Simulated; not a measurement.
# B3W: the cost of one run

Method: DFT PBE, scalar-relativistic, plane waves, PAW.

## 1. Starting point

Symmetry: Fm-3m, No. 225, cubic system. The conventional cell has a = 5.451 Å, b = 5.451 Å, c = 5.451 Å, α = 90.00°, β = 90.00°, γ = 90.00°. Around B (site symmetry m-3m) lie 8 B at 2.36 Å. B (site symmetry -43m) is surrounded by 4 B at 2.36 Å and 4 W at 2.36 Å. W (site symmetry m-3m) has 8 B at 2.36 Å as nearest neighbours.

As a file:

```cif
data_structure
_symmetry_space_group_name_H-M 'Fm-3m'
_symmetry_Int_Tables_number 225
_cell_length_a 5.4507
_cell_length_b 5.4507
_cell_length_c 5.4507
_cell_angle_alpha 90.000
_cell_angle_beta 90.000
_cell_angle_gamma 90.000
_cell_volume 161.94
loop_
_atom_site_label
_atom_site_type_symbol
_atom_site_symmetry_multiplicity
_atom_site_Wyckoff_symbol
_atom_site_fract_x
_atom_site_fract_y
_atom_site_fract_z
_atom_site_occupancy
B1 B 4 b 0.50000 0.00000 0.00000 1
B2 B 8 c 0.25000 0.75000 0.75000 1
W1 W 4 a 0.00000 0.00000 0.00000 1
```

This is candidate A: BiF3 (D0_3) type (Fm-3m, No. 225).

(A quick probe on a coarse mesh, which set the mesh and smearing, is not shown.)

## 3. Rough relaxation on the coarse mesh (candidate A)

Contents of input.yaml:

```yaml
crystal:
  lattice:
    - [0.0, 2.7253419737, 2.7253419737]
    - [2.7253419737, 0.0, 2.7253419737]
    - [2.7253419737, 2.7253419737, 0.0]
  atoms:
    - { symbol: B, position: [0.5, 0.5, 0.5] }
    - { symbol: B, position: [0.25, 0.25, 0.25] }
    - { symbol: B, position: [0.75, 0.75, 0.75] }
    - { symbol: W, position: [0.0, 0.0, 0.0] }
basis:
  ecutwfc: 420
kpoints:
  mp_grid: { grid: [6, 6, 6] }
hamiltonian:
  xc: pbe
scf:
  occupations: { method: gaussian, width: 0.1 }
  lower_state_search: "off"
output:
  forces: true
  stress: true
  eigenvalues: true
relax:
  adjacent_minimum: "off"
  f_tol: 0.04
  max_steps: 70
  cell: { stress_tol: 0.4 }
```

Run with:

```bash
> dft run input.yaml --threads 1 --pin off --max-ram 2560MiB --backend cpu --events-out ev --progress --plain --runs-dir out
```

What time and memory should one allow on 1 thread of Arm Neoverse V2, shared host?

About 3.9 s, with a peak of 0.29 GiB.
